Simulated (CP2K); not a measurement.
# SiHSClF (SMILES F[Si](S)Cl): a chain of runs, part 3 of 3

CP2K 2026.2.

### 5 Energy and gradient at IPEA1-xTB (run 4)

File run.inp:

```
&FORCE_EVAL
 METHOD QUICKSTEP
 &DFT
  MULTIPLICITY 2
  UNRESTRICTED_KOHN_SHAM T
  ! Quickstep
  &QS
   METHOD XTB
   EPS_DEFAULT 1.0E-10
   &XTB
    GFN_TYPE TBLITE
    &TBLITE
     METHOD IPEA1
    &END TBLITE
    CHECK_ATOMIC_CHARGES F
   &END XTB
  &END QS
  ! no periodic images
  &POISSON
   PERIODIC NONE
   POISSON_SOLVER ANALYTIC
  &END POISSON
  &SCF
   SCF_GUESS ATOMIC
   EPS_SCF 1.0E-07
   MAX_SCF 150
   ADDED_MOS 4
   &DIAGONALIZATION
    ALGORITHM STANDARD
   &END DIAGONALIZATION
   &MIXING
    METHOD DIRECT_P_MIXING
    ALPHA 0.4
   &END MIXING
   &SMEAR ON
    METHOD FERMI_DIRAC
    ELECTRONIC_TEMPERATURE [K] 300
   &END SMEAR
  &END SCF
  &PRINT
   &MOMENTS
    PERIODIC F
    REFERENCE COM
    MAX_MOMENT 1
   &END MOMENTS
   &MO ON
    ENERGIES T
    OCCUPATION_NUMBERS T
    NDIGITS 6
    &EACH
     QS_SCF 0
    &END EACH
    ADD_LAST NUMERIC
   &END MO
   &HIRSHFELD OFF
   &END HIRSHFELD
  &END PRINT
 &END DFT
 &SUBSYS
  ! box in angstrom
  &CELL
   ABC 10.8 11.7 9.2
   PERIODIC NONE
  &END CELL
  &COORD
   F      6.725381     6.860861     4.098398
   Si     5.673511     5.778245     4.417385
   S      3.893591     6.345643     5.176945
   Cl     6.162703     3.971457     4.055496
   H      4.105582     7.642126     5.206770
  &END COORD
  &TOPOLOGY
   &CENTER_COORDINATES
   &END CENTER_COORDINATES
  &END TOPOLOGY
 &END SUBSYS
 &PRINT
  &FORCES ON
  &END FORCES
 &END PRINT
&END FORCE_EVAL

&GLOBAL
 PROJECT_NAME run
 RUN_TYPE ENERGY_FORCE
 PRINT_LEVEL MEDIUM
&END GLOBAL
```

Started as:

```console
OMP_NUM_THREADS=1 cp2k.psmp -i run.inp > run.out 2>&1
```

What it wrote (excerpt; [...] marks lines left out):

```text
CP2K| version string:                                       CP2K version 2026.2
[...]
 GLOBAL| Method name                                                        CP2K
[...]
 GLOBAL| Run type                                                   ENERGY_FORCE
[...]
                             - Atoms:                                          5
[...]
                             - Spherical basis functions:                     34
[...]
 Number of electrons:                                                         13
[...]
  *** SCF run converged in    17 steps ***
[...]
  Fermi energy:                                                -0.25167608295256
[...]
 TB_DIPOLE| Moment [Debye]         -0.63486959      -0.57985773       0.19807760
 TB_DIPOLE| Derivative [a.u.]       0.00000000       0.00000000       0.00000000
[...]
 ENERGY| Total FORCE_EVAL ( QS ) energy [hartree]            -16.091823692644017
[...]
```

Wall time 0.93 s (1 thread of AMD EPYC 7B13 (Zen 3), shared host); peak memory 0.19 GiB.

### 6 Results

This closing draws on all 3 parts.

| quantity | value |
| --- | --- |
| run 1, IPEA1-xTB: total energy at the end | -16.12823 Eh |
| run 1, IPEA1-xTB: dipole moment (from atomic charges alone) | 1.37 D |
| singlet cation, run 2: total energy | -15.69804 Eh |
| singlet cation, run 2: HOMO energy | -16.88 eV |
| singlet cation, run 2: LUMO energy | -14.28 eV |
| singlet cation, run 2: HOMO–LUMO gap | 2.60 eV |
| singlet cation, run 2: largest force on an atom | 3.493 eV/Å |
| singlet cation, run 3: total energy at the end | -15.73009 Eh |
| run 4, IPEA1-xTB: total energy | -16.09182 Eh |
| run 4, IPEA1-xTB: dipole moment (from atomic charges alone) | 0.88 D |
| run 4, IPEA1-xTB: HOMO energy (highest over α and β) | -7.01 eV |
| run 4, IPEA1-xTB: LUMO energy (lowest over α and β) | -6.69 eV |
| run 4, IPEA1-xTB: largest force on an atom | 2.353 eV/Å |
| adiabatic ionisation energy (to the singlet cation, no zero-point term) | 10.834 eV |

What this shows: xTB total energies overstate such differences by several eV unless an empirical shift is taken off; none is applied here. The largest force (run 4, IPEA1-xTB) is 2.35 eV/Å: the shape isn't a stationary point for this species at this level. The adiabatic ionisation energy (to the singlet cation, no zero-point term) is 10.83 eV (250 kcal/mol). The dipole (run 1, IPEA1-xTB) comes from point charges on the atoms alone, without atomic dipoles, so it is partial. The optimisation (run 1, IPEA1-xTB) took 35 steps and changed the energy by -0.265 eV. The optimisation (singlet cation, run 3) took 18 steps and changed the energy by -0.872 eV.
